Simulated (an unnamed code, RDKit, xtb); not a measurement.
**C5H8BN: ranking a sample of isomers**

A sample of isomers of C5H8BN is drawn. Aim: find which of them has the lowest free energy at 298.15 K, then its properties. The sample is small against all isomers, and the most stable one of this formula need not be in it.

The funnel: GFN2-xTB relaxations, single points with a density functional, relaxations at B3LYP/def2-SVP, harmonic vibrations (at GFN2-xTB), and a last energy at a higher level. All values are calculated.

2 further runs of the same task are left out: 2 set aside as unsound or not needed.

### 1 Drawing up candidates

Isomers were taken from a list of plausible structures; this is a sample, not all of them. That gives 11 candidates.

```tsv
label	SMILES	spin
c017	BC1(N)C=CC=C1	singlet
c026	BC1=C(N)CC=C1	singlet
c083	BC1=CCC(N)=C1	singlet
c298	BC1=C(N)C=CC1	singlet
c457	BC1=CC=C[C@@H]1N	singlet
c527	B[C@@H]1C=CC=C1N	singlet
c576	BC1=CC(N)=CC1	singlet
c686	B[C@@H]1C=CC(N)=C1	singlet
c702	BC1=CCC=C1N	singlet
c732	BC1=C[C@@H](N)C=C1	singlet
c916	BC1=CC=C(N)C1	singlet
```

Candidates are built by distance geometry, with a force field where one applies, in up to four conformers (letters a to d).

### 2 First filter: tight binding

All 11 starts are relaxed the same way. One of them, c702a (taken from a list of positional isomers, embedded by distance geometry and UFF), in full:

The input, start.xyz:

```xyz
15
c702a
C      0.793005     1.213025     0.133378
C      0.917573     0.895936     1.439181
C      1.729688    -0.346709     1.545587
C      2.000719    -0.662429     0.101291
C      1.498151     0.254259    -0.650859
B     -0.011867     2.444887    -0.325676
N      1.596990     0.262851    -2.081132
H     -0.139324     2.719704    -1.483213
H     -0.564402     3.191237     0.415921
H      0.468660     1.438515     2.283502
H      2.660920    -0.132827     2.151879
H      1.166947    -1.166208     2.069168
H      2.607234    -1.498214    -0.207969
H      2.143638    -0.500743    -2.580131
H      1.103892     0.983829    -2.619180
```

Run with:

```bash
$ xtb start.xyz --gfn 2 --opt
```

The log of the run, cut to the lines that bear on the results:

```text
* xtb version 6.7.1
[...]
          :  # basis functions                  36          :
[...]
          :  # electrons                        36          :
[...]
          :  Hamiltonian                  GFN2-xTB          :
[...]
          :  net charge                          0          :
          :  unpaired electrons                  0          :
[...]
   *** convergence criteria satisfied after 13 iterations ***
[...]
   *** GEOMETRY OPTIMIZATION CONVERGED AFTER 14 ITERATIONS ***
[...]
   *** convergence criteria satisfied after 3 iterations ***
[...]
         ::                     SUMMARY                     ::
         :::::::::::::::::::::::::::::::::::::::::::::::::::::
         :: total energy             -18.888292745062 Eh    ::
         :: gradient norm              0.000894614356 Eh/a0 ::
         :: HOMO-LUMO gap              1.911552766458 eV    ::
         ::.................................................::
         :: SCC energy               -19.195704822597 Eh    ::
         :: -> isotropic ES            0.029312061274 Eh    ::
         :: -> anisotropic ES          0.007692441720 Eh    ::
         :: -> anisotropic XC          0.009767480398 Eh    ::
         :: -> dispersion             -0.010224403149 Eh    ::
         :: repulsion energy           0.307412077535 Eh    ::
         :: add. restraining           0.000000000000 Eh    ::
         :: total charge               0.000000000000 e     ::
         :::::::::::::::::::::::::::::::::::::::::::::::::::::
[...]
        18        2.0000           -0.3395514              -9.2397 (HOMO)
        19                         -0.2693031              -7.3281 (LUMO)
[...]
     #   Z          covCN         q      C6AA      α(0)
     1   6 C        2.943    -0.087    30.189     9.011
     2   6 C        3.000    -0.026    28.641     8.779
     3   6 C        3.876    -0.059    21.583     6.606
     4   6 C        2.978    -0.100    30.506     9.060
     5   6 C        2.982     0.063    26.591     8.459
     6   5 B        2.783     0.227    17.913     7.076
     7   7 N        2.634    -0.286    27.388     7.773
     8   1 H        0.938    -0.107     5.799     3.765
     9   1 H        0.939    -0.103     5.647     3.715
    10   1 H        0.926     0.033     2.540     2.492
    11   1 H        0.924     0.061     2.188     2.313
    12   1 H        0.924     0.058     2.219     2.330
    13   1 H        0.926     0.012     2.852     2.641
    14   1 H        0.860     0.151     1.396     1.851
[...]
molecular dipole:
                 x           y           z       tot (Debye)
 q only:        0.011      -0.308      -0.072
   full:       -0.092      -0.549      -0.023       1.416
molecular quadrupole (traceless):
[...]
          | TOTAL ENERGY              -18.888292745062 Eh   |
          | GRADIENT NORM               0.000894614356 Eh/α |
          | HOMO-LUMO GAP               1.911552766458 eV   |
           -------------------------------------------------
[...]
```

### 3 The minima found

11 of the 11 relaxations converged; 1 ended on a minimum already found. 10 distinct structures remain:

```tsv
label	start	SMILES after	spin	energy (kcal/mol)	note
c298a	drawn	BC1=C(N)C=CC1	singlet	0.0	
c916a	drawn	BC1=CC=C(N)C1	singlet	1.1	
c026a	drawn	BC1=C(N)CC=C1	singlet	1.6	
c527a	drawn	[NH2+]=C1C=C[C@H]2[BH2-][C@@H]12	singlet	1.7	bonds changed
c576a	drawn	BC1=CC(N)=CC1	singlet	5.0	
c083a	drawn	BC1=CCC(N)=C1	singlet	7.6	
c702a	drawn	BC1=CCC=C1N	singlet	7.9	
c017a	drawn	B[C@@H]1C=CC=C1N	singlet	10.4	bonds changed
c457a	drawn	BC1=CC=C[C@@H]1N	singlet	18.3	
c732a	drawn	BC1=C[C@@H](N)C=C1	singlet	22.5
```

### 4 Screening with a density functional

A choice of the minima (the low ones first, few conformers of a pattern, up to a cap) and the lowest that fell apart get a single point at r2SCAN-D4/def2-SVP on the tight-binding geometry, and one at HF/STO-3G for comparison. The lowest singlets are also tried as triplets at the same geometry (label ending in t). The first, c298a:

The input, input.yaml:

```yaml
crystal:
  periodic: [false, false, false]
  atoms:
    - {symbol: C, position_ang: [0.737163, 0.990335, -0.307393]}
    - {symbol: C, position_ang: [1.300431, 0.430640, 0.823731]}
    - {symbol: C, position_ang: [2.406454, -0.428441, 0.461390]}
    - {symbol: C, position_ang: [2.548339, -0.424452, -0.870904]}
    - {symbol: C, position_ang: [1.517828, 0.454225, -1.484969]}
    - {symbol: B, position_ang: [-0.408524, 1.963051, -0.394724]}
    - {symbol: "N", position_ang: [0.878247, 0.569141, 2.107677]}
    - {symbol: H, position_ang: [-0.782122, 2.346542, -1.438597]}
    - {symbol: H, position_ang: [-0.935422, 2.364260, 0.577392]}
    - {symbol: H, position_ang: [1.512228, 0.330836, 2.850785]}
    - {symbol: H, position_ang: [0.212783, 1.301655, 2.288595]}
    - {symbol: H, position_ang: [3.001220, -0.970957, 1.176753]}
    - {symbol: H, position_ang: [3.282640, -0.962032, -1.444575]}
    - {symbol: H, position_ang: [0.875922, -0.104001, -2.170520]}
    - {symbol: H, position_ang: [1.971017, 1.259413, -2.068132]}
basis:
  gaussian: {orbitals: def2-SVP}
hamiltonian: {xc: r2scan, dispersion: d4}
scf: {lower_state_search: off}
output: {orbitals: {seedname: orbitals}}
```

Run with:

```bash
$ dft run input.yaml --threads 2 --pin off --max-ram 5220MiB --events-out events.jsonl --progress --plain --runs-dir runs
```

The log of the run, cut to the lines that bear on the results:

```text
Warning: RAYON_NUM_THREADS=2 ignored (pool sized by the plan → 2); use --threads N
Functional definition: r2SCAN
  name "r2SCAN"
[...]
1580 factors; their error is unknown
[...]
mean field -7470.75525766 eV, -274.5451918593 hartree, gradient 7.2e-6 eV, S^2 0.000000; 0 other end points of the search recorded, 0 dependent functions left out
reference -7470.75526910 eV, -274.5451922796 hartree; 25, 25 occupied and 113, 113 virtual orbitals, 1580 factors
Total energy: -7470.85069851 eV, -274.5486992456 hartree
Checks for a lower state left out: stability, starts, cluster_reference, orbital_swaps, neighbouring_geometries, increment
```

Wall time 9.2 s (2 threads of Intel Xeon at 2.50GHz (Skylake/Cascade Lake), shared host); peak memory 0.18 GiB.

Relative energies in kcal/mol, each column from its lowest structure that stays in one piece:

```tsv
label	SMILES	spin	GFN2-xTB	HF/STO-3G	r2SCAN-D4/def2-SVP
c298a	BC1=C(N)C=CC1	singlet	0.0	0.0	0.0
c527a	[NH2+]=C1C=C[C@H]2[BH2-][C@@H]12	singlet	1.7	12.4	1.6
c916a	BC1=CC=C(N)C1	singlet	1.1	2.7	2.1
c026a	BC1=C(N)CC=C1	singlet	1.6	0.7	2.8
c576a	BC1=CC(N)=CC1	singlet	5.0	6.6	8.7
c702a	BC1=CCC=C1N	singlet	7.9	6.9	11.7
c083a	BC1=CCC(N)=C1	singlet	7.6	7.2	13.0
c017a	B[C@@H]1C=CC=C1N	singlet	10.4	18.1	16.0
c457a	BC1=CC=C[C@@H]1N	singlet	18.3	13.2	22.1
c732a	BC1=C[C@@H](N)C=C1	singlet	22.5	16.5	28.6
c916at	BC1=CC=C(N)C1	triplet	–	–	54.1
c298at	BC1=C(N)C=CC1	triplet	–	–	55.4
c527at	[NH2+]=C1C=C[C@H]2[BH2-][C@@H]12	triplet	–	–	69.2
```

### 5 Relaxing the best candidates

6 candidates are relaxed at B3LYP/def2-SVP (chosen among the lowest in one piece). The first, c298a:

Changes to input.yaml since step 4:

```diff
@@ -19,5 +19,9 @@
 basis:
-  gaussian: {orbitals: def2-SVP}
-hamiltonian: {xc: r2scan, dispersion: d4}
-scf: {lower_state_search: off}
-output: {orbitals: {seedname: orbitals}}
+  gaussian:
+    orbitals: def2-SVP
+hamiltonian:
+  xc: {name: B3LYP}
+scf:
+  lower_state_search: "off"
+relax:
+  f_tol: 0.006
```

Run with:

```bash
$ dft run input.yaml --threads 2 --pin off --max-ram 5220MiB --events-out events.jsonl --progress --plain --runs-dir runs
```

The log of the run, cut to the lines that bear on the results:

```text
Warning: RAYON_NUM_THREADS=2 ignored (pool sized by the plan → 2); use --threads N
[...]
Functional definition: B3LYP
  name "B3LYP"
[...]
1605 factors; integrals over basis functions are off by at most 3.2e-4 eV
[...]
mean field -7475.52542499 eV, -274.7204922752 hartree, gradient 6.0e-6 eV, S^2 0.000000; 0 other end points of the search recorded, 0 dependent functions left out
[...]
reference -7475.52569973 eV, -274.7205023719 hartree; 25, 25 occupied and 113, 113 virtual orbitals, 1605 factors
relax step   1: F+E_penalty+E_count = -7475.52542499 eV  Δ(F+E_penalty+E_count) = +0.000e0 eV  max|allowed force component| = 8.709e-1 eV/Å  Δτ_max = 0.0000 Å  (16 SCF iters, accepted)
[...]
relax step   3: F+E_penalty+E_count = -7475.61624751 eV  Δ(F+E_penalty+E_count) = -9.572e-3 eV  max|allowed force component| = 1.670e-1 eV/Å  Δτ_max = 0.0344 Å  (21 SCF iters, accepted)
[...]
Atom 6 at     0.947314     0.681302     2.102555 Å, force     0.000742    -0.000510     0.001379 eV/Å
Atom 7 at    -0.851283     2.394888    -1.427584 Å, force    -0.000101     0.000000    -0.000416 eV/Å
Atom 8 at    -0.951984     2.340333     0.644759 Å, force     0.000295    -0.000437    -0.000032 eV/Å
Atom 9 at     1.428418     0.239538     2.871855 Å, force    -0.000657     0.000210    -0.000506 eV/Å
Atom 10 at     0.174775     1.304116     2.302381 Å, force     0.000238    -0.000029    -0.000615 eV/Å
Atom 11 at     3.034419    -0.970653     1.190015 Å, force    -0.000098     0.000204    -0.000351 eV/Å
Atom 12 at     3.298742    -1.013011    -1.434772 Å, force    -0.000434     0.000103     0.000215 eV/Å
Atom 13 at     0.889988    -0.122980    -2.211246 Å, force    -0.000015     0.000320    -0.000030 eV/Å
Atom 14 at     2.003610     1.233917    -2.121347 Å, force    -0.000049    -0.000205    -0.000249 eV/Å
Dipole moment:     0.454966    -0.403896     0.479391 e Å
Checks for a lower state left out: stability, starts, cluster_reference, orbital_swaps, neighbouring_geometries, increment
```

Run time: 2.3 min. Hardware: 2 threads of Intel Xeon at 2.50GHz (Skylake/Cascade Lake), shared host; peak memory 0.35 GiB.

Energy change by step (eV): 0.0000, -0.0813, -0.0908, -0.0945, -0.0959, -0.0982, -0.0995, -0.0996, -0.0996, -0.0996.

After the run. Bond lengths: C1–C2 1.404 Å, C2–C3 1.465 Å, C3–C4 1.352 Å, C1–C5 1.520 Å, C4–C5 1.497 Å, C1–B6 1.496 Å, C2–N7 1.349 Å, B6–H8 1.211 Å, B6–H9 1.218 Å, N7–H10 1.009 Å, N7–H11 1.012 Å, C3–H12 1.092 Å, C4–H13 1.092 Å, C5–H14 1.108 Å, C5–H15 1.108 Å. Some angles: C1–C2–C3 110.4°, C1–C2–N7 127.5°, C3–C2–N7 122.1°, C2–C1–C5 106.1°, C2–C1–B6 126.2°, C5–C1–B6 127.8°, C2–C3–C4 108.7°, C3–C4–C5 110.1°, C1–C5–C4 104.7°, C2–C3–H12 124.6°.

### 6 The relaxed candidates

```tsv
label	spin	r2SCAN-D4/def2-SVP (kcal/mol)	B3LYP/def2-SVP, relaxed (kcal/mol)	time
c298a	singlet	0.0	0.0	2.3 min
c916a	singlet	2.1	2.1	3.2 min
c026a	singlet	2.8	2.4	2.7 min
c527a	singlet	1.6	6.7	3 min
c576a	singlet	8.7	8.4	1.7 min
c702a	singlet	11.7	10.9	98 s
```

c298a: Bond lengths: C1–C2 1.404 Å, C2–C3 1.465 Å, C3–C4 1.352 Å, C1–C5 1.520 Å, C4–C5 1.497 Å, C1–B6 1.496 Å, C2–N7 1.349 Å, B6–H8 1.211 Å, B6–H9 1.218 Å, N7–H10 1.009 Å, N7–H11 1.012 Å, C3–H12 1.092 Å, C4–H13 1.092 Å, C5–H14 1.108 Å, C5–H15 1.108 Å. Some angles: C1–C2–C3 110.4°, C1–C2–N7 127.5°, C3–C2–N7 122.1°, C2–C1–C5 106.1°, C2–C1–B6 126.2°, C5–C1–B6 127.8°, C2–C3–C4 108.7°, C3–C4–C5 110.1°, C1–C5–C4 104.7°, C2–C3–H12 124.6°.

c916a: Bond lengths: C1–C2 1.386 Å, C2–C3 1.432 Å, C3–C4 1.382 Å, C1–C5 1.523 Å, C4–C5 1.507 Å, C1–B6 1.506 Å, C4–N7 1.353 Å, B6–H8 1.213 Å, B6–H9 1.212 Å, C2–H10 1.093 Å, C3–H11 1.091 Å, N7–H12 1.010 Å, N7–H13 1.011 Å, C5–H14 1.106 Å, C5–H15 1.106 Å. Some angles: C1–C2–C3 112.7°, C2–C1–C5 105.7°, C2–C1–B6 126.1°, C5–C1–B6 128.2°, C2–C3–C4 108.0°, C3–C4–C5 109.1°, C3–C4–N7 128.3°, C5–C4–N7 122.6°, C1–C5–C4 104.5°, C1–C2–H10 123.6°.

c026a: Bond lengths: C1–C2 1.403 Å, C2–C3 1.513 Å, C3–C4 1.510 Å, C1–C5 1.480 Å, C4–C5 1.348 Å, C1–B6 1.504 Å, C2–N7 1.343 Å, B6–H8 1.209 Å, B6–H9 1.217 Å, N7–H10 1.010 Å, N7–H11 1.013 Å, C3–H12 1.107 Å, C3–H13 1.107 Å, C4–H14 1.090 Å, C5–H15 1.092 Å. Some angles: C1–C2–C3 110.7°, C1–C2–N7 127.7°, C3–C2–N7 121.6°, C2–C1–C5 105.3°, C2–C1–B6 125.7°, C5–C1–B6 129.0°, C2–C3–C4 102.7°, C3–C4–C5 109.1°, C1–C5–C4 112.1°, C2–C3–H12 110.8°.

c527a: Bond lengths: C1–C2 1.483 Å, C2–C3 1.439 Å, C3–C4 1.383 Å, C1–C5 1.435 Å, C4–C5 1.429 Å, C2–B6 1.678 Å, C5–N7 1.351 Å, B6–H8 1.205 Å, B6–H9 1.210 Å, C1–H10 1.091 Å, C2–H11 1.091 Å, C3–H12 1.092 Å, C4–H13 1.091 Å, N7–H14 1.011 Å, N7–H15 1.011 Å. Some angles: C1–C2–C3 105.5°, C1–C2–B6 65.6°, C3–C2–B6 109.3°, C2–C1–C5 106.4°, C2–C3–C4 110.9°, C3–C4–C5 108.0°, C1–C5–C4 109.1°, C1–C5–N7 125.6°, C4–C5–N7 125.3°, C1–C2–H11 123.7°.

### 7 Harmonic analysis of the finalists

The lowest few in one piece go on as finalists. In this search the thermal terms come from GFN2-xTB at its own nearest minimum. The first, c298a:

The input, start.xyz:

```xyz
15
c298a
C      0.739352     1.014915    -0.335481
C      1.314334     0.465831     0.822089
C      2.424696    -0.422080     0.468386
C      2.555000    -0.439615    -0.877146
C      1.525395     0.447205    -1.505673
B     -0.414573     1.966506    -0.382281
N      0.947314     0.681302     2.102555
H     -0.851283     2.394888    -1.427584
H     -0.951984     2.340333     0.644759
H      1.428418     0.239538     2.871855
H      0.174775     1.304116     2.302381
H      3.034419    -0.970653     1.190015
H      3.298742    -1.013011    -1.434772
H      0.889988    -0.122980    -2.211246
H      2.003610     1.233917    -2.121347
```

Run with:

```bash
$ xtb start.xyz --gfn 2 --ohess tight
```

The log of the run, cut to the lines that bear on the results:

```text
* xtb version 6.7.1
[...]
          :  # basis functions                  36          :
[...]
          :  # electrons                        36          :
[...]
          :  Hamiltonian                  GFN2-xTB          :
[...]
          :  net charge                          0          :
          :  unpaired electrons                  0          :
[...]
   *** convergence criteria satisfied after 13 iterations ***
[...]
   *** GEOMETRY OPTIMIZATION CONVERGED AFTER 9 ITERATIONS ***
[...]
   *** convergence criteria satisfied after 3 iterations ***
[...]
         ::                     SUMMARY                     ::
         :::::::::::::::::::::::::::::::::::::::::::::::::::::
         :: total energy             -18.900583738226 Eh    ::
         :: gradient norm              0.000175069085 Eh/a0 ::
         :: HOMO-LUMO gap              2.611100810215 eV    ::
         ::.................................................::
         :: SCC energy               -19.214979288224 Eh    ::
         :: -> isotropic ES            0.031535844407 Eh    ::
         :: -> anisotropic ES          0.007769984430 Eh    ::
         :: -> anisotropic XC          0.009595027622 Eh    ::
         :: -> dispersion             -0.010355326480 Eh    ::
         :: repulsion energy           0.314395549999 Eh    ::
         :: add. restraining           0.000000000000 Eh    ::
         :: total charge               0.000000000000 e     ::
         :::::::::::::::::::::::::::::::::::::::::::::::::::::
[...]
        18        2.0000           -0.3453546              -9.3976 (HOMO)
        19                         -0.2493984              -6.7865 (LUMO)
[...]
molecular dipole:
                 x           y           z       tot (Debye)
 q only:        0.381      -0.349       0.629
   full:        0.536      -0.477       0.755       2.647
molecular quadrupole (traceless):
[...]
          | TOTAL ENERGY              -18.900583738216 Eh   |
          | TOTAL ENTHALPY            -18.776159200646 Eh   |
          | TOTAL FREE ENERGY         -18.813905230506 Eh   |
          | GRADIENT NORM               0.000175189761 Eh/α |
[...]
```

### 8 Zero-point energy and free-energy terms

As xtb prints them, at 298.15 K, with its own treatment of low modes:

```tsv
label	SMILES	spin	lowest mode (cm⁻¹)	zero-point (kcal/mol)	G − E (kcal/mol)
c298a	BC1=C(N)C=CC1	singlet	284i	73.2	54.4
c916a	BC1=CC=C(N)C1	singlet	318i	73.2	54.2
c026a	BC1=C(N)CC=C1	singlet	210i	73.2	54.3
c527a	[NH2+]=C1C=C[C@H]2[BH2-][C@@H]12	singlet	192	74.2	55.7
c576a	BC1=CC(N)=CC1	singlet	153	73.5	54.4
c702a	BC1=CCC=C1N	singlet	140	73.4	54.3
```

c298a, c026a, c916a keep an imaginary mode, so the thermal terms were not taken at a true minimum.

### 9 Energies at the top level

Single points at CCSD(T)/def2-SVP + MP2/def2-TZVPP - MP2/def2-SVP on the refined geometries decide the order.

c298a, CCSD(T)/def2-SVP:

The input, input.yaml:

```yaml
crystal:
  periodic: [false, false, false]
  atoms:
    - {symbol: C, position_ang: [0.739352, 1.014915, -0.335481]}
    - {symbol: C, position_ang: [1.314334, 0.465831, 0.822089]}
    - {symbol: C, position_ang: [2.424696, -0.422080, 0.468386]}
    - {symbol: C, position_ang: [2.555000, -0.439615, -0.877146]}
    - {symbol: C, position_ang: [1.525395, 0.447205, -1.505673]}
    - {symbol: B, position_ang: [-0.414573, 1.966506, -0.382281]}
    - {symbol: N, position_ang: [0.947314, 0.681302, 2.102555]}
    - {symbol: H, position_ang: [-0.851283, 2.394888, -1.427584]}
    - {symbol: H, position_ang: [-0.951984, 2.340333, 0.644759]}
    - {symbol: H, position_ang: [1.428418, 0.239538, 2.871855]}
    - {symbol: H, position_ang: [0.174775, 1.304116, 2.302381]}
    - {symbol: H, position_ang: [3.034419, -0.970653, 1.190015]}
    - {symbol: H, position_ang: [3.298742, -1.013011, -1.434772]}
    - {symbol: H, position_ang: [0.889988, -0.122980, -2.211246]}
    - {symbol: H, position_ang: [2.003610, 1.233917, -2.121347]}
basis:
  gaussian: {orbitals: def2-SVP}
correlation: {method: ccsd_t, frozen_orbitals: {C: 1, B: 1, H: 0, "N": 1}}
```

Run with:

```bash
$ dft run input.yaml --threads 2 --pin off --max-ram 5220MiB --events-out events.jsonl --progress --plain --runs-dir runs
```

The log of the run, cut to the lines that bear on the results:

```text
Warning: RAYON_NUM_THREADS=2 ignored (pool sized by the plan → 2); use --threads N
Functional definition: HF
  name "HF"
[...]
1431 factors; integrals over basis functions are off by at most 1.3e-3 eV
[...]
mean field -7425.93690367 eV, -272.8981477292 hartree, gradient 4.5e-6 eV, S^2 0.000000; 0 other end points of the search recorded, 0 dependent functions left out; unrestricted orbitals would lower it
7 core orbitals not correlated: weight in the atoms' cores, before any rotation towards them, 1.000 or more for the frozen orbitals, at most 0.000 for the correlated occupied ones
reference -7425.93690367 eV, -272.8981477292 hartree; 18, 18 occupied and 113, 113 virtual orbitals, 1431 factors
second order -24.75442343 eV of doubles, -0.00000000 eV of singles
cycle   1  -25.46786769 eV  change   -7.1e-1 eV  update   1.2e-1
[...]
cycle   9  -26.32392131 eV  change   -2.7e-5 eV  update   3.9e-5
perturbative correction -1.04713977 eV, -0.0384816767 hartree
Total energy: -7453.30796475 eV, -273.9040156709 hartree
```

It took 74 s on 2 threads of Intel Xeon at 2.50GHz (Skylake/Cascade Lake), shared host; peak memory 1.1 GiB.

(Part 1 of 2 ends here.)
